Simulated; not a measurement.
# Hf3Au: the cost of one run

Computed with an electronic-structure code (DFT PBE, scalar-relativistic, plane waves, PAW, unless a step's input says otherwise).

**1. The structure to begin with**

Symmetry: Fm-3m, No. 225, cubic system. Conventional cell: a = 7.064 Å, b = 7.064 Å, c = 7.064 Å, α = 90.00°, β = 90.00°, γ = 90.00°. Hf (site symmetry m-3m) is surrounded by 8 Hf at 3.06 Å. Hf (site symmetry -43m) is surrounded by 4 Hf at 3.06 Å and 4 Au at 3.06 Å. Around Au (site symmetry m-3m) lie 8 Hf at 3.06 Å.

Structure file:

```xyz
4
Lattice="0.0000 3.5318 3.5318 3.5318 0.0000 3.5318 3.5318 3.5318 0.0000" Properties=species:S:1:pos:R:3 pbc="T T T"
Hf    3.5318    3.5318    3.5318
Hf    1.7659    1.7659    1.7659
Hf    5.2977    5.2977    5.2977
Au    0.0000    0.0000    0.0000
```

This is candidate A: anti-BiF3 (D0_3) type (Fm-3m, No. 225).

(A quick probe on a coarse mesh, which set the mesh and smearing, is not shown.)

**3. Rough relaxation on the coarse mesh (candidate A)**

input.yaml

```yaml
crystal:
  lattice:
    - [0.0, 3.5317949261, 3.5317949261]
    - [3.5317949261, 0.0, 3.5317949261]
    - [3.5317949261, 3.5317949261, 0.0]
  atoms:
    - { symbol: Hf, position: [0.5, 0.5, 0.5] }
    - { symbol: Hf, position: [0.25, 0.25, 0.25] }
    - { symbol: Hf, position: [0.75, 0.75, 0.75] }
    - { symbol: Au, position: [0.0, 0.0, 0.0] }
basis:
  ecutwfc: 420
kpoints:
  mp_grid: { grid: [4, 4, 4] }
hamiltonian:
  xc: pbe
scf:
  occupations: { method: gaussian, width: 0.1 }
  lower_state_search: "off"
output:
  forces: true
  stress: true
  eigenvalues: true
relax:
  adjacent_minimum: "off"
  f_tol: 0.04
  max_steps: 70
  cell: { stress_tol: 0.4 }
```

Started as:

```console
> dft run input.yaml --threads 1 --pin off --max-ram 2560MiB --backend cpu --events-out ev --progress --plain --runs-dir out
```

What time and memory should one allow on 1 thread of Intel Xeon 6975P-C (Granite Rapids), shared host?

About 7.7 s, with a peak of 0.42 GiB.
